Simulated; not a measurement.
# interstitial B in Si: molecular dynamics, part 2 of 3

The plan is to see whether the interstitial stays in its void or moves on. The start is relaxed first. Runs: 70 steps of 1.5 fs at constant energy, with velocities drawn for 3000 K; 30 steps of 1.5 fs under a Nosé-Hoover thermostat at 2100 K. The host cell (diamond) has 16 atoms; the extra atom is the last.

DFT PBE, plane waves, PAW, scalar-relativistic, collinear spin. Earlier steps stand in the parts before.

## (7) Snapshots as a file

Extended XYZ, with forces in eV/Å:

```xyz
17
Lattice="0.000 5.430 5.430 5.430 0.000 5.430 5.430 5.430 0.000" Properties=species:S:1:pos:R:3:forces:R:3 pbc="T T T" time_fs=18.0 T=1172 dE=3.7938
Si    0.055    0.281   -0.018    1.718   -3.094    2.113
Si    1.481    1.393    1.504   -2.862   -1.863    0.840
Si    2.373    2.561    0.072    2.571    2.780   -4.042
Si    3.973    3.760    1.320   -0.543    2.248   -1.401
Si    2.613   -0.154    2.561    1.597   -0.285    2.155
Si    4.177    1.236    4.080   -2.136    0.863   -2.717
Si    5.387    2.716    2.633   -1.764    0.363    2.562
Si    6.565    4.133    3.953    0.802   -0.075    1.874
Si   -0.054    2.616    2.606   -0.140    0.437    1.485
Si    1.306    3.997    4.030    0.073    0.503    0.442
Si    2.908    5.570    2.763   -0.820   -1.085   -0.587
Si    4.196    6.781    4.271   -1.165    1.562   -0.177
Si    2.959    2.756    5.243   -1.625   -0.278    0.521
Si    4.071    3.999    6.782    0.966    0.786   -1.057
Si    5.573    5.637    5.584   -0.837   -2.776   -0.377
Si    6.697    6.949    6.934    4.074   -0.727   -1.681
B     5.499    8.301    5.440    0.091    0.642    0.047
17
Lattice="0.000 5.430 5.430 5.430 0.000 5.430 5.430 5.430 0.000" Properties=species:S:1:pos:R:3:forces:R:3 pbc="T T T" time_fs=34.5 T=1820 dE=2.4478
Si    0.217    0.247    0.113   -1.663   -1.938   -1.744
Si    1.389    1.286    1.679    0.716    0.770   -1.350
Si    2.285    2.618   -0.156    0.119   -0.696    0.374
Si    3.826    3.699    1.199    0.835    1.856   -0.283
Si    2.656   -0.313    2.611    0.611    0.209    1.267
Si    4.114    1.175    3.889    0.052   -1.164    1.215
Si    5.221    2.729    2.721    0.661   -0.304   -0.697
Si    6.434    4.180    4.004    0.681    0.062    0.815
Si   -0.118    2.566    2.659   -0.473    0.883    1.281
Si    1.303    4.009    3.993    0.807    0.606   -0.013
Si    3.010    5.612    2.737   -0.539   -1.022   -0.141
Si    4.180    6.871    4.405   -0.382    0.592   -0.483
Si    3.012    2.767    5.126   -1.544   -0.461    0.669
Si    4.150    4.002    6.692    0.726    0.225   -0.476
Si    5.628    5.624    5.699   -0.552   -0.883   -0.199
Si    6.952    7.040    6.955    0.626    0.607   -0.825
B     5.552    8.609    5.416   -0.682    0.658    0.590
17
Lattice="0.000 5.430 5.430 5.430 0.000 5.430 5.430 5.430 0.000" Properties=species:S:1:pos:R:3:forces:R:3 pbc="T T T" time_fs=52.5 T=1129 dE=3.8762
Si    0.253    0.026    0.122   -0.937    3.607   -0.721
Si    1.333    1.222    1.749    0.755    0.451   -0.988
Si    2.222    2.636   -0.380   -0.446   -1.065    2.652
Si    3.736    3.814    1.038    0.073    0.215    0.983
Si    2.758   -0.475    2.778   -1.158   -0.097   -1.304
Si    4.042    1.020    3.789    1.206    0.607    2.448
Si    5.092    2.736    2.766    1.239    0.535   -1.677
Si    6.359    4.227    4.127    0.160   -0.482   -1.410
Si   -0.217    2.606    2.831    1.069    0.836   -0.859
Si    1.370    4.072    3.946    0.251   -0.274   -0.615
Si    3.062    5.555    2.695   -0.149   -0.281    0.270
Si    4.125    7.018    4.507    0.710   -1.438   -0.280
Si    2.926    2.733    5.067    0.314   -0.236    0.081
Si    4.283    4.011    6.559   -1.518   -1.509    1.225
Si    5.644    5.549    5.803    0.694    2.864   -0.040
Si    7.305    7.176    6.888   -2.128   -0.544    0.304
B     5.462    9.096    5.529   -0.135   -3.190   -0.068
17
Lattice="0.000 5.430 5.430 5.430 0.000 5.430 5.430 5.430 0.000" Properties=species:S:1:pos:R:3:forces:R:3 pbc="T T T" time_fs=70.5 T=1372 dE=3.3740
Si    0.187    0.091    0.020    0.392   -0.893    0.166
Si    1.360    1.211    1.715   -0.091    0.259   -0.399
Si    2.117    2.540   -0.338   -0.246   -0.544    2.034
Si    3.642    3.968    0.977   -0.576   -0.221    0.543
Si    2.757   -0.630    2.828   -0.455    0.848   -1.381
Si    4.083    0.914    3.930    0.202    1.400   -0.186
Si    5.092    2.789    2.639    0.449   -0.139   -0.713
Si    6.306    4.230    4.128    0.027   -0.330   -0.340
Si   -0.212    2.728    2.928    1.374   -0.289   -1.220
Si    1.467    4.125    3.848   -0.288    0.293    0.231
Si    3.095    5.469    2.679    0.105    0.516    0.453
Si    4.137    7.035    4.578    0.748   -0.534   -0.280
Si    2.863    2.679    5.008    1.138    0.408   -0.650
Si    4.292    3.897    6.533   -0.468    0.287    0.604
Si    5.707    5.717    5.899   -0.439    0.264   -0.403
Si    7.440    7.257    6.861   -2.402   -0.933    1.415
B     5.361    8.847    5.664    0.532   -0.392    0.128
17
Lattice="0.000 5.430 5.430 5.430 0.000 5.430 5.430 5.430 0.000" Properties=species:S:1:pos:R:3:forces:R:3 pbc="T T T" time_fs=87.0 T=943 dE=4.2645
Si    0.181    0.176   -0.049    1.402   -2.502    1.286
Si    1.382    1.219    1.652   -0.583   -0.894    1.445
Si    2.008    2.407   -0.115    1.189    1.218   -1.024
Si    3.516    4.074    0.961    1.311   -0.671   -1.025
Si    2.701   -0.695    2.747    0.209    1.744   -0.192
Si    4.133    0.951    4.040   -1.611    0.896   -3.041
Si    5.142    2.826    2.453   -0.377   -0.621    1.060
Si    6.267    4.197    4.085    0.450   -0.493    0.595
Si   -0.084    2.813    2.905    0.343   -1.453   -0.363
Si    1.527    4.195    3.782   -0.393    0.370    1.133
Si    3.134    5.441    2.707    0.311    1.033    0.562
Si    4.204    6.995    4.609   -0.618    0.713   -1.167
Si    2.902    2.661    4.916   -0.004    0.456    1.139
Si    4.240    3.804    6.572   -0.034    1.244   -0.247
Si    5.736    5.912    5.952   -0.771   -2.136   -0.555
Si    7.346    7.253    6.950   -0.410    0.262   -0.179
B     5.359    8.309    5.832   -0.412    0.836    0.574
17
Lattice="0.000 5.430 5.430 5.430 0.000 5.430 5.430 5.430 0.000" Properties=species:S:1:pos:R:3:forces:R:3 pbc="T T T" time_fs=105.0 T=1127 dE=3.8823
Si    0.266    0.036   -0.033   -1.761   -0.448   -0.393
Si    1.347    1.135    1.729   -0.497   -0.772    0.460
Si    2.012    2.385    0.023    1.514    1.240   -1.853
Si    3.506    4.136    0.861    1.503    0.147    0.125
Si    2.654   -0.594    2.636    0.243    0.942    1.002
Si    4.078    1.062    3.892    0.876   -0.709   -0.904
Si    5.154    2.816    2.404   -1.270    0.204    3.394
Si    6.266    4.114    4.091    0.541   -0.014    0.292
Si    0.091    2.769    2.834   -0.656   -0.377    0.030
Si    1.554    4.299    3.823    0.052   -0.590    0.778
Si    3.209    5.509    2.785    0.130    0.333   -0.498
Si    4.218    7.017    4.528   -1.056    0.805   -1.002
Si    2.944    2.698    4.926   -0.707    0.681    1.399
Si    4.185    3.825    6.602    0.623    0.805    0.032
Si    5.690    5.910    5.950   -0.453   -2.904   -0.542
Si    7.196    7.266    7.038    0.822    0.248   -0.758
B     5.266    7.906    6.036    0.097    0.409   -1.561
```

On run 1: The temperature starts at 3000 K and averages 1038 K in the second half, where it ranges from 752 to 1395 K. The total energy strays from its start by at most 0.91 meV/atom, 0.5 % of the mean kinetic energy, which is good for a step of 1.5 fs. The farthest move is 1.04 Å against a mean nearest distance of 2.3 Å: a large displacement, and the run is too short to tell whether atoms leave their places. The interstitial B17 strays up to 1.06 Å from where this run began and ends 0.63 Å from it (the host's drift taken out).

## (8) Run 2

30 steps of 1.5 fs under a Nosé-Hoover thermostat at 2100 K, starting from the last frame of an earlier run, at rest.

input.yaml reads:

```yaml
crystal:
  lattice:
    - [0.0, 5.43, 5.43]
    - [5.43, 0.0, 5.43]
    - [5.43, 5.43, 0.0]
  atoms:
    - { symbol: Si, position: [-0.02411108, 0.01812355, 0.03083373] }
    - { symbol: Si, position: [0.13967186, 0.17868719, 0.06929549] }
    - { symbol: Si, position: [0.03643309, -0.03224665, 0.4027029] }
    - { symbol: Si, position: [0.13729324, 0.0212082, 0.62446604] }
    - { symbol: Si, position: [-0.05631493, 0.54184564, -0.05302942] }
    - { symbol: Si, position: [0.08071104, 0.63607215, 0.11489545] }
    - { symbol: Si, position: [0.00599169, 0.43668262, 0.51254756] }
    - { symbol: Si, position: [0.17858121, 0.57479253, 0.57910769] }
    - { symbol: Si, position: [0.50758388, 0.01440401, 0.00245504] }
    - { symbol: Si, position: [0.60472889, 0.0992924, 0.18695529] }
    - { symbol: Si, position: [0.46826961, 0.04470345, 0.54627154] }
    - { symbol: Si, position: [0.67462886, 0.15932328, 0.61756983] }
    - { symbol: Si, position: [0.43090747, 0.47618738, 0.06593788] }
    - { symbol: Si, position: [0.57472388, 0.64117897, 0.12961564] }
    - { symbol: Si, position: [0.56822345, 0.52756282, 0.52023333] }
    - { symbol: Si, position: [0.6545128, 0.64169253, 0.68359091] }
    - { symbol: B, position: [0.79883213, 0.3126959, 0.65709677], spin: 1.0 }
magnetization:
  spin_polarized: true
basis:
  ecutwfc: 420.0
kpoints:
  mp_grid: { grid: [2, 2, 2] }
hamiltonian:
  xc: pbe
scf:
  occupations: { method: fermi_dirac, width: 0.02 }
  lower_state_search: "off"
  max_iter: 95
md:
  timestep: 1.5
  n_steps: 30
  ensemble: nvt_nose_hoover
  temperature: 2100.0
  initial_velocities: zero
  seed: 795827
  nose_hoover: { tau: 100.0, chain_length: 1 }
```

The run is started by

```
> dft run input.yaml --threads 1 --pin off --max-ram 3072MiB --backend cpu --events-out ev --progress --plain --runs-dir out
```

What it wrote, cut to the lines that bear on the results:

```text
Warning: md: disabling space-group detection — thermal motion breaks the input geometry's symmetry, so no spatial operation reduces the k-mesh or symmetrises the density; time reversal is kept, so that k and −k are solved as one point where they differ and the mesh holds both, and exact [...]
Warning: RAYON_NUM_THREADS=1 ignored (pool sized by the plan → 1); use --threads N
[...]
Pseudopotentials: kind: paw
Pseudopotential: Si, paw, valence charge 4, recommended cutoff 420 eV (normal), Si.paw
Pseudopotential: B, paw, valence charge 3, recommended cutoff 420 eV (normal), B.paw
[...]
spin=Collinear: Kerker preconditioning applied to the charge; magnetization (m = ρ↑ − ρ↓) channel mixes plain (no charge-response kernel on spin).
[...]
spin=Collinear: Resta preconditioning applied to the charge; magnetization (m = ρ↑ − ρ↓) channel mixes plain (no charge-response kernel on spin).
[...]
spin-set hold released at iteration 7 (site moments contracting): the magnetisation degrees of freedom join the quasi-Newton model from the next iteration; the mixer history was flushed
[...]
SCF iter  17: F=-10320.100589 eV  HF=-10320.100589 eV  |F-HF|=2.00e-11  |Δ(HF+E_count)|=  4.17e-10  Δρ=6.37e-8 (↑6.01e-8 ↓6.37e-8)  dr2=9.72e-12  dr2_m=1.07e-11  M=0.000 μB ∫|m|=0.000 μB  ethr=1.00e-12  ⟨swp⟩=1.0  Hψ=2075  notcnv=0
```

## (9) The output, continued: dynamics from the last frame of the run before

The log, continued, cut to the lines that bear on the results:

```text
WARN: the starting moments were not kept: the SCF closed with an absolute magnetisation of 2.7e-5 μB, where they sum to 1 μB in size (1 site). That is at most 0.1 of that sum. Measured as dr2_m measures the in/out step, that magnetisation stands 1.5e-11 eV from none, at or under the [...]
md step     0: t =     0.00 fs  T =     0.0 K  F+E_penalty+E_count = -10320.10058909 eV  E_kin = 0.000000 eV  conserved = -10320.10058909 eV  (17 SCF iters)
[...]
  atom   1  Si     2.08383202     0.80025701    -0.73910205
  atom   2  Si     0.47156258     0.66122565    -0.62281082
  atom   3  Si    -0.23174420    -0.53415050     1.96635356
  atom   4  Si    -1.84480784    -1.04968719     0.97562457
  atom   5  Si    -0.81376682     0.17599910    -1.47457523
  atom   6  Si    -0.60901389     0.32935721     1.60073407
  atom   7  Si     0.96245907     1.17121577    -0.69203474
  atom   8  Si    -0.06474200    -0.30092362    -1.16563586
[...]
--- MD trajectory: 30 steps, t = 0.0 → 45.0 fs ---
  final state: T = 972.9 K   F+E_penalty+E_count = -10321.84879398 eV   E_kin = 2.012114 eV
  conserved energy: peak-to-peak 4.261e-3 eV (2.506e-4 eV/atom) over 45.0 fs
```

It took 9.3 min on 1 thread of Intel Xeon Platinum 8259CL at 2.50GHz (Skylake/Cascade Lake), shared host; peak memory 0.79 GiB.

## (10) Frames and traces

The trajectory, every 2 steps (energies from step 0); msd is the mean square displacement from the start, the centre of mass held:

```
time (fs)  T (K)  potential energy change (meV/atom)  conserved energy change (meV/atom)  msd B (Å²)  msd Si (Å²)
      0.0      0                                 0.0                                0.00       0.000        0.000
      3.0     41                                -5.1                               -0.03       0.000        0.000
      6.0    153                               -18.7                               -0.08       0.001        0.000
      9.0    307                               -37.3                               -0.14       0.002        0.001
     12.0    473                               -57.3                               -0.18       0.006        0.002
     15.0    633                               -76.3                               -0.17       0.011        0.004
     18.0    781                               -93.6                               -0.21       0.016        0.007
     21.0    903                              -107.4                               -0.24       0.022        0.012
     24.0    983                              -116.0                               -0.25       0.028        0.019
     27.0   1017                              -118.7                               -0.25       0.035        0.027
     30.0   1007                              -115.9                               -0.22       0.043        0.037
     33.0    965                              -109.1                               -0.18       0.051        0.047
     36.0    915                              -101.3                               -0.12       0.060        0.058
     39.0    885                               -95.9                               -0.07       0.071        0.070
     42.0    901                               -96.1                               -0.06       0.083        0.080
     45.0    973                              -102.8                               -0.08       0.096        0.091
```

time (fs), T (K) and a bar:
```
      0.0          0 
      1.5         11 
      4.5         90 ###
      6.0        153 #####
      7.5        227 #######
     10.5        390 ###########
     12.0        473 ##############
     13.5        554 ################
     15.0        633 ###################
     18.0        781 #######################
     19.5        847 #########################
     21.0        903 ###########################
     24.0        983 #############################
     25.5       1006 ##############################
     27.0       1017 ##############################
     30.0       1007 ##############################
     31.5        989 #############################
     33.0        965 ############################
     34.5        939 ############################
     37.5        895 ##########################
     39.0        885 ##########################
     40.5        886 ##########################
     43.5        931 ###########################
     45.0        973 #############################
```

Pair distribution over the second half of the run:

```
r (Å)  g Si–Si  g Si–B
 0.68     0.00    0.00
 0.84     0.00    0.00
 1.00     0.00    0.00
 1.16     0.00    0.00
 1.32     0.00    0.00
 1.48     0.00    0.00
 1.64     0.00    0.00
 1.80     0.00    0.00
 1.96     0.00    0.37
 2.12     0.30    3.84
 2.28     2.63    3.63
 2.44     3.61    1.00
 2.60     0.71    0.85
 2.76     0.16    1.04
 2.92     0.01    0.78
 3.08     0.00    2.45
```

First peaks of g(r) (not always the tallest), and, where a minimum follows, the mean number of second-named atoms round a first-named one up to the next minimum:

```
 pair  peak (Å)  height  minimum (Å)  neighbours
Si–Si      2.36     4.2            -           -
 Si–B      2.20     5.1         2.84         0.4
```

(Part 2 of 3 ends here.)
